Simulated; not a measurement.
# CaReO3: what a guessed cell relaxes into, part 2 of 4

The task: take a trial cell of CaReO3 to zero force and stress.

DFT PBE, scalar-relativistic, plane waves, PAW. The steps go on from the part before.

## 3. Coarse relaxation

Input file input.yaml:

```yaml
crystal:
  lattice:
    - [3.84570315, 0.0, 0.0]
    - [0.0, 3.84570315, 0.0]
    - [0.0, 0.0, 5.53881556]
  atoms:
    - { symbol: Ca, position: [0.0, 0.0, 0.0] }
    - { symbol: Re, position: [0.0, 0.0, 0.5], spin: 1.0 }
    - { symbol: O, position: [0.5, 0.5, 0.18903272] }
    - { symbol: O, position: [0.5, 0.5, 0.81096728] }
    - { symbol: O, position: [0.5, 0.5, 0.5] }
basis:
  ecutwfc: 420
kpoints:
  mp_grid: { grid: [4, 4, 4] }
hamiltonian:
  xc: pbe
scf:
  occupations: { method: gaussian, width: 0.1 }
  lower_state_search: "off"
output:
  forces: true
  stress: true
  eigenvalues: true
  populations: true
magnetization:
  spin_polarized: true
relax:
  adjacent_minimum: "off"
  f_tol: 0.04
  max_steps: 70
  cell: { stress_tol: 0.4 }
```

On the command line:

```
$ dft run input.yaml --threads 1 --pin off --max-ram 2560MiB --backend cpu --events-out ev --progress --plain --runs-dir out
```

The log of the run:

```text
Warning: RAYON_NUM_THREADS=1 ignored (pool sized by the plan → 1); use --threads N
Engine: dft, aarch64-unknown-linux-gnu
Pseudopotentials: kind: paw
Pseudopotential: Ca, paw, valence charge 10, recommended cutoff 420 eV (normal), Ca.paw
Pseudopotential: Re, paw, valence charge 15, recommended cutoff 420 eV (normal), Re.paw
Pseudopotential: O, paw, valence charge 6, recommended cutoff 420 eV (normal), O.paw
Functional definition: PBE
  parameter kappa = 0.804
  parameter beta = 0.06672455060314922
  exchange = pbe_x(kappa = kappa, mu = beta*pi^2/3)
  correlation = pbe_c(beta = beta)
Crystal: 5 atoms, lattice volume = 81.916 Å³
Basis set: ecut = 420 eV, 1603 PW (Γ), exchange–correlation on 54×54×80 points (8 copies of the dense FFT grid, shifted against one another)
Bands: 27, of which v1, the nominal top of the filled ones, is band 22 counted from 1 (21 counted from 0)
Symmetry: 16 space group operations
Space group: P4/mmm (ITA 123), of the structure as read, at distance tolerance 4.3e-5 Å
Magnetic group: BNS 123.339 (UNI 999), of the structure as read, at distance tolerance 4.3e-5 Å
k-points: 18 of 64
Non-local potential: Ca, projectors of the file, l = 0: 3, l = 1: 2, l = 2: 2
Non-local potential: Re, projectors of the file, l = 0: 3, l = 1: 2, l = 2: 2, l = 3: 1
Non-local potential: O, projectors of the file, l = 0: 2, l = 1: 2, l = 2: 1
PAW form: soft (Blöchl's): semilocal exchange-correlation on the pseudo side does not see the compensation charge
PAW one-centre angular grid: Ca, 110 points (default); XC on 64 Gauss nodes
PAW one-centre angular grid: Re, 590 points (default); XC on 64 Gauss nodes
PAW one-centre angular grid: O, 110 points (default); XC on 64 Gauss nodes
Initial density: superposition of atomic densities (chi_scale 0.1, normalization cell, long waves kept (reshape's long-wave potential 0.05 eV rms))
Starting moments: Σ|m| = 1 μB on 1 of 5 sites
Initial wavefunctions: pseudopotential atomic-orbital guess
Functional: x = pbe(κ = 0.804, μ = 0.2195149727645171), c = pbe(β = 0.06672455060314922)
SCF iter   1: F=—  HF=-14392.933668 eV  |F-HF|=—  |Δ(HF+E_count)|=         —  Δρ=1.82e-1 (↑1.65e-1 ↓1.82e-1)  dr2=1.83e2  dr2_m=2.99e-1  M=0.264 μB ∫|m|=0.323 μB  β_m=0.30  ethr=3.10e-3  ⟨swp⟩=8.6  Hψ=5068  notcnv=0
preconditioner: auto → Kerker (q_TF=auto, 2.450 Å⁻¹)  [metal: Δε(μ)=0.001 eV  Ē_g=6.248 eV  σ=0.100 eV  W_gap=0.00  n_scr=20 (ndim 8)  ℏωp=21.3 eV  f_vac=0.000  D(μ)=5.44/eV (n_scr^D=58)]
spin=Collinear: Kerker preconditioning applied to the charge; magnetization (m = ρ↑ − ρ↓) channel mixes plain (no charge-response kernel on spin).
SCF iter   2: F=—  HF=-14378.480764 eV  |F-HF|=—  |Δ(HF+E_count)|=    1.45e1  Δρ=8.10e-2 (↑8.10e-2 ↓7.37e-2)  dr2=2.86e1  dr2_m=8.71e-2  M=0.927 μB ∫|m|=0.958 μB  β_m=1.00  ethr=3.10e-3  ⟨swp⟩=4.3  Hψ=2822  notcnv=0  defer=17
SCF iter   3: F=—  HF=-14375.876343 eV  |F-HF|=—  |Δ(HF+E_count)|=    2.60e0  Δρ=3.75e-2 (↑3.75e-2 ↓3.68e-2)  dr2=6.38e0  dr2_m=7.35e-2  M=1.439 μB ∫|m|=1.500 μB  β_m=1.00  ethr=3.10e-3  ⟨swp⟩=2.8  Hψ=2009  notcnv=0  defer=21
SCF iter   4: F=—  HF=-14375.788671 eV  |F-HF|=—  |Δ(HF+E_count)|=   8.77e-2  Δρ=6.12e-2 (↑6.12e-2 ↓6.09e-2)  dr2=2.35e1  dr2_m=3.50e-2  M=1.656 μB ∫|m|=1.778 μB  β_m=1.00  ethr=3.10e-3  ⟨swp⟩=3.1  Hψ=2186  notcnv=0  defer=18
SCF iter   5: F=—  HF=-14375.182202 eV  |F-HF|=—  |Δ(HF+E_count)|=   6.06e-1  Δρ=4.15e-2 (↑2.34e-2 ↓4.15e-2)  dr2=3.46e0  dr2_m=3.71e-1  M=2.771 μB ∫|m|=2.827 μB  β_m=1.00  ethr=3.10e-3  ⟨swp⟩=3.4  Hψ=2027  notcnv=0  defer=16
SCF iter   6: F=—  HF=-14375.221450 eV  |F-HF|=—  |Δ(HF+E_count)|=   3.92e-2  Δρ=1.79e-2 (↑1.69e-2 ↓1.79e-2)  dr2=6.01e-1  dr2_m=1.29e-1  M=3.333 μB ∫|m|=3.529 μB  β_m=1.00  ethr=3.10e-3  ⟨swp⟩=2.9  Hψ=1920  notcnv=0  defer=20
SCF iter   7: F=—  HF=-14375.438427 eV  |F-HF|=—  |Δ(HF+E_count)|=   2.17e-1  Δρ=2.42e-2 (↑2.29e-2 ↓2.42e-2)  dr2=1.92e0  dr2_m=8.83e-2  M=3.932 μB ∫|m|=4.009 μB  β_m=1.00  ethr=1.40e-3  ⟨swp⟩=3.1  Hψ=1726  notcnv=0  defer=22
SCF iter   8: F=—  HF=-14375.355258 eV  |F-HF|=—  |Δ(HF+E_count)|=   8.32e-2  Δρ=8.62e-3 (↑8.62e-3 ↓7.80e-3)  dr2=6.31e-2  dr2_m=2.73e-2  M=4.014 μB ∫|m|=4.179 μB  β_m=0.30  ethr=1.40e-3  ⟨swp⟩=2.6  Hψ=1655  notcnv=0  defer=32
Mixer restart at iter 8: flushing history
spin-set hold released at iteration 8 (site moments contracting): the magnetisation degrees of freedom join the quasi-Newton model from the next iteration; the mixer history was flushed
SCF iter   9: F=—  HF=-14375.380965 eV  |F-HF|=—  |Δ(HF+E_count)|=   2.57e-2  Δρ=7.17e-3 (↑5.97e-3 ↓7.17e-3)  dr2=4.47e-2  dr2_m=2.24e-2  M=3.998 μB ∫|m|=4.204 μB  β_m=0.57  ethr=1.47e-4  ⟨swp⟩=1.6  Hψ=1091  notcnv=0  defer=34
SCF iter  10: F=—  HF=-14375.408427 eV  |F-HF|=—  |Δ(HF+E_count)|=   2.75e-2  Δρ=4.66e-3 (↑4.66e-3 ↓4.08e-3)  dr2=1.83e-2  dr2_m=9.25e-3  M=4.075 μB ∫|m|=4.277 μB  β_m=0.79  ethr=1.04e-4  ⟨swp⟩=1.4  Hψ=952  notcnv=0  defer=34
SCF iter  11: F=—  HF=-14375.424703 eV  |F-HF|=—  |Δ(HF+E_count)|=   1.63e-2  Δρ=1.95e-3 (↑1.95e-3 ↓1.75e-3)  dr2=1.33e-2  dr2_m=7.98e-4  M=4.102 μB ∫|m|=4.361 μB  β_m=0.80  ethr=4.25e-5  ⟨swp⟩=2.0  Hψ=1603  notcnv=0  defer=34
SCF iter  12: F=—  HF=-14375.425687 eV  |F-HF|=—  |Δ(HF+E_count)|=   9.85e-4  Δρ=1.75e-3 (↑1.05e-3 ↓1.75e-3)  dr2=1.01e-2  dr2_m=2.13e-4  M=4.144 μB ∫|m|=4.391 μB  β_m=0.68  ethr=3.09e-5  ⟨swp⟩=1.7  Hψ=1307  notcnv=0  defer=34
SCF iter  13: F=—  HF=-14375.425090 eV  |F-HF|=—  |Δ(HF+E_count)|=   5.97e-4  Δρ=6.84e-4 (↑5.87e-4 ↓6.84e-4)  dr2=1.98e-3  dr2_m=1.11e-4  M=4.132 μB ∫|m|=4.390 μB  β_m=0.79  ethr=2.34e-5  ⟨swp⟩=2.0  Hψ=1085  notcnv=0  defer=34
SCF iter  14: F=—  HF=-14375.425098 eV  |F-HF|=—  |Δ(HF+E_count)|=   8.45e-6  Δρ=2.49e-4 (↑1.92e-4 ↓2.49e-4)  dr2=1.80e-4  dr2_m=1.62e-5  M=4.135 μB ∫|m|=4.391 μB  β_m=0.90  ethr=4.60e-6  ⟨swp⟩=2.1  Hψ=1214  notcnv=0  defer=34
SCF iter  15: F=—  HF=-14375.425097 eV  |F-HF|=—  |Δ(HF+E_count)|=   1.91e-6  Δρ=7.05e-5 (↑5.24e-5 ↓7.05e-5)  dr2=5.36e-6  dr2_m=1.42e-6  M=4.135 μB ∫|m|=4.387 μB  β_m=0.95  ethr=4.17e-7  ⟨swp⟩=2.1  Hψ=1273  notcnv=0  defer=34
SCF iter  16: F=—  HF=-14375.425100 eV  |F-HF|=—  |Δ(HF+E_count)|=   3.02e-6  Δρ=2.38e-5 (↑8.70e-6 ↓2.38e-5)  dr2=7.14e-7  dr2_m=9.25e-8  M=4.134 μB ∫|m|=4.386 μB  β_m=0.97  ethr=1.25e-8  ⟨swp⟩=2.0  Hψ=1531  notcnv=0  defer=34
iter 17 did not close the SCF: its close was put off until two iterations running show no level that it waits for move by more than its bar (scf_convergence_deferred on its scf_iter line)
SCF iter  17: F=-14375.425100 eV  HF=-14375.425100 eV  |F-HF|=2.41e-9  |Δ(HF+E_count)|=   3.35e-7  Δρ=4.41e-6 (↑4.41e-6 ↓3.17e-6)  dr2=4.71e-8  dr2_m=1.50e-9  M=4.134 μB ∫|m|=4.386 μB  β_m=0.99  ethr=2.33e-10  ⟨swp⟩=6.2  Hψ=4687  notcnv=0
iter 18 did not close the SCF: its close was put off until two iterations running show no level that it waits for move by more than its bar (scf_convergence_deferred on its scf_iter line)
SCF iter  18: F=-14375.425100 eV  HF=-14375.425100 eV  |F-HF|=5.10e-9  |Δ(HF+E_count)|=   1.71e-8  Δρ=2.47e-6 (↑1.26e-6 ↓2.47e-6)  dr2=1.19e-8  dr2_m=5.69e-10  M=4.134 μB ∫|m|=4.385 μB  β_m=0.99  ethr=1.10e-10  ⟨swp⟩=1.9  Hψ=2893  notcnv=0
SCF iter  19: F=-14375.425100 eV  HF=-14375.425100 eV  |F-HF|=4.87e-9  |Δ(HF+E_count)|=   2.59e-9  Δρ=1.39e-6 (↑1.39e-6 ↓1.11e-6)  dr2=5.87e-9  dr2_m=9.78e-11  M=4.134 μB ∫|m|=4.385 μB  ethr=2.76e-11  ⟨swp⟩=1.1  Hψ=2480  notcnv=0
SCF 1 converged in 19 iterations: F = -14375.425100 eV  dr2 = 5.87e-9
relax step   1: F+E_penalty+E_count = -14375.42509988 eV  Δ(F+E_penalty+E_count) = +0.000e0 eV  max|allowed force component| = 2.258e0 eV/Å  Δτ_max = 0.0000 Å  P = -6.495 GPa  Ω = 81.916 Å³  (19 SCF iters, dr2 threshold 1.00e-7 eV, accepted)
[... from here on, the SCF cycles and remarks between the steps are left out ...]
relax step   2: F+E_penalty+E_count = -14377.25752477 eV  Δ(F+E_penalty+E_count) = -1.832e0 eV  max|allowed force component| = 1.844e0 eV/Å  Δτ_max = 0.0288 Å  P = -9.886 GPa  Ω = 76.583 Å³  energy of the carried Pulay correction = +1.669e-2 eV  (11 SCF iters, dr2 threshold 5.00e-7 eV, accepted)
relax step   3: F+E_penalty+E_count = -14378.86785883 eV  Δ(F+E_penalty+E_count) = -1.610e0 eV  max|allowed force component| = 1.726e0 eV/Å  Δτ_max = 0.0618 Å  P = -10.815 GPa  Ω = 70.274 Å³  energy of the carried Pulay correction = +3.795e-2 eV  (12 SCF iters, dr2 threshold 5.00e-7 eV, accepted)
relax step   4: F+E_penalty+E_count = -14380.61671087 eV  Δ(F+E_penalty+E_count) = -1.749e0 eV  max|allowed force component| = 2.476e0 eV/Å  Δτ_max = 0.0933 Å  P = -4.577 GPa  Ω = 63.947 Å³  energy of the carried Pulay correction = +6.112e-2 eV  (11 SCF iters, dr2 threshold 5.00e-7 eV, accepted)
relax step   5: F+E_penalty+E_count = -14382.27925609 eV  Δ(F+E_penalty+E_count) = -1.663e0 eV  max|allowed force component| = 7.313e-1 eV/Å  Δτ_max = 0.1697 Å  P = +4.678 GPa  Ω = 59.053 Å³  energy of the carried Pulay correction = +8.048e-2 eV  (13 SCF iters, dr2 threshold 5.00e-7 eV, accepted)
relax step   6: F+E_penalty+E_count = -14382.22439931 eV  Δ(F+E_penalty+E_count) = +5.486e-2 eV  max|allowed force component| = 5.199e0 eV/Å  Δτ_max = 0.1139 Å  P = +11.774 GPa  Ω = 60.065 Å³  energy of the carried Pulay correction = +7.637e-2 eV  (12 SCF iters, dr2 threshold 5.00e-7 eV, rejected (line search))
relax step   7: F+E_penalty+E_count = -14382.45393527 eV  Δ(F+E_penalty+E_count) = -1.747e-1 eV  max|allowed force component| = 2.755e-1 eV/Å  Δτ_max = 0.0243 Å  P = +3.390 GPa  Ω = 60.223 Å³  energy of the carried Pulay correction = +7.573e-2 eV  (13 SCF iters, accepted)
relax step   8: F+E_penalty+E_count = -14382.58885328 eV  Δ(F+E_penalty+E_count) = -1.349e-1 eV  max|allowed force component| = 2.452e-1 eV/Å  Δτ_max = 0.0234 Å  P = +3.532 GPa  Ω = 61.045 Å³  energy of the carried Pulay correction = +7.244e-2 eV  (9 SCF iters, dr2 threshold 5.00e-7 eV, accepted)
relax step   9: F+E_penalty+E_count = -14382.71537946 eV  Δ(F+E_penalty+E_count) = -1.265e-1 eV  max|allowed force component| = 1.328e-1 eV/Å  Δτ_max = 0.0150 Å  P = +2.202 GPa  Ω = 62.485 Å³  energy of the carried Pulay correction = +6.676e-2 eV  (9 SCF iters, dr2 threshold 5.00e-7 eV, accepted)
relax step  10: F+E_penalty+E_count = -14382.75747417 eV  Δ(F+E_penalty+E_count) = -4.209e-2 eV  max|allowed force component| = 7.355e-2 eV/Å  Δτ_max = 0.0204 Å  P = -0.824 GPa  Ω = 64.898 Å³  energy of the carried Pulay correction = +5.751e-2 eV  (11 SCF iters, dr2 threshold 5.00e-7 eV, accepted)
relax step  11: F+E_penalty+E_count = -14382.76083530 eV  Δ(F+E_penalty+E_count) = -3.361e-3 eV  max|allowed force component| = 6.257e-3 eV/Å  Δτ_max = 0.0034 Å  P = -0.067 GPa  Ω = 64.414 Å³  energy of the carried Pulay correction = +5.934e-2 eV  (11 SCF iters, dr2 threshold 5.00e-7 eV, accepted)
relax step  12: F+E_penalty+E_count = -14382.92442111 eV  Δ(F+E_penalty+E_count) = -1.636e-1 eV  max|allowed force component| = 1.550e-1 eV/Å  Δτ_max = 0.0000 Å  P = +2.549 GPa  Ω = 64.414 Å³  stress off target by 7.60e0 GPa  SCF on the basis re-selected at this cell (its energy is not comparable with the rows above)  (12 SCF iters)
relax step  13: F+E_penalty+E_count = -14383.00805101 eV  Δ(F+E_penalty+E_count) = -8.363e-2 eV  max|allowed force component| = 2.332e-2 eV/Å  Δτ_max = 0.0175 Å  P = +0.581 GPa  Ω = 66.753 Å³  energy of the carried Pulay correction = -7.160e-3 eV  (14 SCF iters, dr2 threshold 5.00e-7 eV, accepted)
relax step  14: F+E_penalty+E_count = -14383.05162269 eV  Δ(F+E_penalty+E_count) = -4.357e-2 eV  max|allowed force component| = 4.908e-2 eV/Å  Δτ_max = 0.0197 Å  P = +0.841 GPa  Ω = 68.333 Å³  energy of the carried Pulay correction = -1.114e-2 eV  (14 SCF iters, dr2 threshold 5.00e-7 eV, accepted)
relax step  15: F+E_penalty+E_count = -14383.05521724 eV  Δ(F+E_penalty+E_count) = -3.595e-3 eV  max|allowed force component| = 9.954e-4 eV/Å  Δτ_max = 0.0111 Å  P = +0.535 GPa  Ω = 69.533 Å³  energy of the carried Pulay correction = -1.463e-2 eV  (12 SCF iters, dr2 threshold 5.00e-7 eV, accepted)
relax step  16: F+E_penalty+E_count = -14383.05405864 eV  Δ(F+E_penalty+E_count) = +1.159e-3 eV  max|allowed force component| = 1.678e-2 eV/Å  Δτ_max = 0.0029 Å  P = -0.059 GPa  Ω = 70.170 Å³  energy of the carried Pulay correction = -1.668e-2 eV  (11 SCF iters, dr2 threshold 5.00e-7 eV, accepted)
relax step  17: F+E_penalty+E_count = -14383.10041757 eV  Δ(F+E_penalty+E_count) = -4.636e-2 eV  max|allowed force component| = 4.179e-2 eV/Å  Δτ_max = 0.0000 Å  P = +0.905 GPa  Ω = 70.170 Å³  stress off target by 1.97e0 GPa  SCF on the basis re-selected at this cell (its energy is not comparable with the rows above)  (10 SCF iters)
relax step  18: F+E_penalty+E_count = -14383.11091643 eV  Δ(F+E_penalty+E_count) = -1.050e-2 eV  max|allowed force component| = 2.303e-2 eV/Å  Δτ_max = 0.0182 Å  P = +0.339 GPa  Ω = 72.854 Å³  energy of the carried Pulay correction = -9.403e-3 eV  (11 SCF iters, dr2 threshold 5.00e-7 eV, accepted)
relax step  19: F+E_penalty+E_count = -14383.10717372 eV  Δ(F+E_penalty+E_count) = +3.743e-3 eV  max|allowed force component| = 8.663e-3 eV/Å  Δτ_max = 0.0122 Å  P = -0.015 GPa  Ω = 74.521 Å³  energy of the carried Pulay correction = -1.690e-2 eV  (10 SCF iters, dr2 threshold 5.00e-7 eV, accepted)
relax step  20: F+E_penalty+E_count = -14383.12870298 eV  Δ(F+E_penalty+E_count) = -2.153e-2 eV  max|allowed force component| = 2.482e-2 eV/Å  Δτ_max = 0.0000 Å  P = +0.103 GPa  Ω = 74.521 Å³  stress off target by 6.25e-1 GPa  SCF on the basis re-selected at this cell (its energy is not comparable with the rows above)  (7 SCF iters)
relax step  21: F+E_penalty+E_count = -14383.12725262 eV  Δ(F+E_penalty+E_count) = +1.450e-3 eV  max|allowed force component| = 1.803e-2 eV/Å  Δτ_max = 0.0115 Å  P = +0.104 GPa  Ω = 76.190 Å³  energy of the carried Pulay correction = -5.028e-3 eV  (8 SCF iters, dr2 threshold 5.00e-7 eV, accepted)
relax step  22: F+E_penalty+E_count = -14383.13323089 eV  Δ(F+E_penalty+E_count) = -5.978e-3 eV  max|allowed force component| = 1.451e-2 eV/Å  Δτ_max = 0.0000 Å  P = +0.127 GPa  Ω = 76.190 Å³  stress off target by 1.92e-1 GPa  SCF on the basis re-selected at this cell (its energy is not comparable with the rows above)  (5 SCF iters)
basis re-selected at this cell: Δ(F+E_penalty+E_count) = -5.978e-3 eV, ΔP = +0.023 GPa vs the last step (what re-selecting the basis moved, of the pressure what is left beyond the Pulay correction that the steps carried, after the strain that the cell walked since its last selection, with what the two solves' SCF thresholds leave and, on support functions, any second-order correction that the steps lacked; it is no measure of the basis error at this ecutwfc). The dense FFT grid was sized anew with the basis: this SCF ran on 24×24×60 points, the steps before it on 24×24×54, so part of this shift can come from that change (see relax.cell in the input reference). This SCF's stress stands 1.92e-1 GPa from its target on what of the cell is left free (relax.cell.stress_tol is 4.00e-1 GPa) and its largest allowed force component is 1.45e-2 eV/Å (relax.f_tol is 4.00e-2 eV/Å): within both. The SCF that opened basis_selection 3 on the relax_step rows held site moments apart from the step before it or from the last such SCF, and the relaxation stands in the state that it held: that need not be the state that the run set out in. Its row bears moments_apart
SCF converged after 5 iterations
Magnetization: 1.9702 μB (22.4851 up, 20.5149 down)
Absolute magnetization: 2.0029 μB (∫|ρ↑−ρ↓|, with the PAW one-centre terms)
Spin contamination: 0.0086 ħ² per cell (⟨S²⟩ above its minimum at these occupations)
Per-site moments (μB) at R_I (Å): [(0.0004051697123315308, 0.9425589545388373), (1.0521824257006773, 0.8867584368001901), (0.005644835252875595, 0.6389893818993537), (0.005644835252875568, 0.6389893818993537), (0.11380871045636003, 0.8867584368001901)]
Free energy (F): -14383.133231 eV
Harris-Foulkes:  -14383.133231 eV  (|F-HF|=3.81e-9)
Internal energy: -14383.124600 eV  (E = F + TS)
E sigma→0 (E₀):  -14383.128916 eV
Entropy (-TS):   -0.008631 eV (-1.726 meV/atom)
Fermi energy:    8.588401 eV
--- Per-component energies (eV) ---
  E_band       = -439.384499
  E_kinetic    = 1339.879173
  E_local      = -3648.561439  (includes V_loc(G=0)·N_el)
  E_nonlocal   = 262.689374
  E_hartree    = 1336.565440
  E_xc         = -758.400669
  E_vxc        = -752.453333  (∫ρ·V_xc dr)
  E_paw        = -9991.541451  (= ΣΔE_a)
  E_vpaw       = -314.075888  (= ΣTr[D̂ρ^β])
  E_aug_tail   = 0.007022  (compensation charges beyond the density's cutoff)
  E_ewald      = -2923.762049
  E_smearing   = -0.008631  (= −TS)
  E_closure    = -0.000000  (closes the sum)
  Σ components = -14383.133231   (vs F -14383.133231, Δ=0.00e0)
--- Forces (eV/Å), atoms counted from 1 ---
  atom   1  Ca    -0.00000000     0.00000000     0.00000000
  atom   2  Re     0.00000000     0.00000000     0.00000000
  atom   3  O      0.00000000     0.00000000    -0.01451324
  atom   4  O      0.00000000     0.00000000     0.01451324
  atom   5  O      0.00000000     0.00000000     0.00000000
  max |Σ_I F_I| component: 1.58e-30 eV/Å
--- Stress (GPa, compression-positive) ---
        0.094121       0.000000       0.000000
        0.000000       0.094121       0.000000
        0.000000       0.000000       0.191831
  P = ⅓ Tr σ = 0.1267 GPa (1.267 kbar)
--- Band table (eV; the first three rows and the last of 36) ---
  k-point 0 ↑: bands = ["-72.2655", "-34.3002", "-34.3002", "-34.0092", "-30.2026", "-12.7348", "-12.4547", "-11.5543", "-10.9960", "-10.9960", "-6.5275", "2.3227", "3.0361", "3.3171", "3.3171", "4.2599", "4.9389", "4.9389", "6.4690", "7.2420", "7.2420", "8.0544", "8.0544", "8.1514", "9.1780", "10.1552", "11.5830"]
[... 3 lines left out ...]
--- Relaxed structure (18 steps of the walk, 17 accepted, 4 SCFs on fresh bases) ---
  F+E_penalty+E_count = -14383.13323089 eV   max|allowed force component| = 1.451e-2 eV/Å   (the final SCF, on the basis selected at the relaxed cell)
  cell:  # Å, volume = 76.1904 Å³
    - [3.0401595342341667, 1.7054020097052203e-34, 0.0]
    - [0.0, 3.0401595342341667, 0.0]
    - [0.0, 0.0, 8.243420229685881]
  atoms:
    - { symbol: Ca, position: [2.9098634721606166e-35, -4.7576044634851093e-35, 4.384715179733355e-19] }
    - { symbol: Re, position: [2.7861855631598345e-34, -3.376001604794172e-35, 0.5] }
    - { symbol: O, position: [0.5, 0.5, 0.09395767321568921] }
    - { symbol: O, position: [0.5, 0.5, 0.9060423267843105] }
    - { symbol: O, position: [0.5, 0.5, 0.5] }
--- Löwdin populations: 5 sites ---
  site symbol       q [e]    m [muB]
     0     Ca      8.2620     0.0013
     1     Re     14.2563     1.8437
     2      O      6.7288     0.0052
     3      O      6.7288     0.0052
     4      O      6.6389     0.1117
  spilling = 0.008961 (of n_electrons = 43.000000)
```

It took 2 min on 1 thread of Arm Neoverse V2, shared host; peak memory 0.38 GiB.

The steps of the relaxation:

```
step  E - E(step 1) (eV/cell)  largest force component (eV/Å)  pressure (GPa)  volume (Å³)
   1                   0.0000                          2.2578           -6.50        81.92
   2                  -1.8324                          1.8442           -9.89        76.58
   3                  -3.4428                          1.7257          -10.82        70.27
   4                  -5.1916                          2.4759           -4.58        63.95
   5                  -6.8542                          0.7313            4.68        59.05
   6                  -6.7993                          5.1985           11.77        60.06
   7                  -7.0288                          0.2755            3.39        60.22
   8                  -7.1638                          0.2452            3.53        61.04
   9                  -7.2903                          0.1328            2.20        62.49
  10                  -7.3324                          0.0735           -0.82        64.90
  11                  -7.3357                          0.0063           -0.07        64.41
  12                  -7.4993                          0.1550            2.55        64.41
  13                  -7.5830                          0.0233            0.58        66.75
  14                  -7.6265                          0.0491            0.84        68.33
  15                  -7.6301                          0.0010            0.54        69.53
  16                  -7.6290                          0.0168           -0.06        70.17
  17                  -7.6753                          0.0418            0.90        70.17
  18                  -7.6858                          0.0230            0.34        72.85
  19                  -7.6821                          0.0087           -0.02        74.52
  20                  -7.7036                          0.0248            0.10        74.52
  21                  -7.7022                          0.0180            0.10        76.19
  22                  -7.7081                          0.0145            0.13        76.19
```

Step 1 is the start. Steps 12, 17, 20, 22 each repeat the geometry before them on a plane-wave basis chosen anew, so the energy can jump there without any move. Step 6 was tried and not accepted. The walk judges its steps with a correction for the finite basis (Pulay term) that this column leaves out, so accepted steps can climb here and lower ones be refused.

|  | before | after | change |
| --- | --- | --- | --- |
| a (Å) | 3.846 | 3.040 | -20.9 % |
| b (Å) | 3.846 | 3.040 | -20.9 % |
| c (Å) | 5.539 | 8.243 | +48.8 % |
| volume (Å³/atom) | 16.38 | 15.24 | -7.0 % |
| shortest distance (Å) | 1.722 | 1.549 | -10.1 % |
| space group (0.01 Å) | P4/mmm | P4/mmm | same |

The run keeps the 16 symmetry operations of the start, so it could not have lowered the symmetry.

Site by site:

| atom | moment in the atom's sphere (μB) | Löwdin electrons |
| --- | --- | --- |
| Ca1 | 0.00 | 8.26 |
| Re2 | 1.05 | 14.26 |
| O3 | 0.01 | 6.73 |
| O4 | 0.01 | 6.73 |
| O5 | 0.11 | 6.64 |

The Löwdin counts miss 0.39 of the 43 electrons, which the atomic orbitals do not span, so they are no charges.

(Part 2 of 4 ends here.)
